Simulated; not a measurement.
# NbRu: the cost of one run

Computed with an electronic-structure code (DFT PBE, scalar-relativistic, plane waves, PAW, unless a step's input says otherwise).

1 further run of the same task is left out (set aside as unsound or not needed).

### 1 The system as given

It takes space group Pm-3m (No. 221, cubic). Conventional cell: a = 3.184 Å, b = 3.184 Å, c = 3.184 Å, α = 90.00°, β = 90.00°, γ = 90.00°. Around Nb (site symmetry m-3m) lie 8 Ru at 2.76 Å. Ru (site symmetry m-3m) is surrounded by 8 Nb at 2.76 Å.

Coordinates:

```
Nb Ru
1.0
     3.18400    0.00000    0.00000
     0.00000    3.18400    0.00000
     0.00000    0.00000    3.18400
Nb Ru
1 1
Direct
  0.00000 0.00000 0.00000
  0.50000 0.50000 0.50000
```

The structure comes from the Crystallography Open Database.

### 2 A change within the space group

What differs from the listed cell: strain xx, yy, zz, yz, xz, xy = +0.7, +0.7, +0.7, +0.0, +0.0, +0.0 %.

The input, input.yaml:

```yaml
crystal:
  lattice:
    - [3.20705216, 0.0, 0.0]
    - [0.0, 3.20705216, 0.0]
    - [0.0, 0.0, 3.20705216]
  atoms:
    - { symbol: Nb, position: [0.0, 0.0, 0.0] }
    - { symbol: Ru, position: [0.5, 0.5, 0.5] }
basis:
  ecutwfc: 420
kpoints:
  mp_grid: { grid: [14, 14, 14] }
hamiltonian:
  xc: pbe
scf:
  occupations: { method: gaussian, width: 0.1 }
output:
  forces: true
  stress: true
  eigenvalues: true
```

Q: Estimate wall time and peak memory on 1 thread of an Arm CPU, shared host.

About 3.7 s, with a peak of 0.34 GiB.
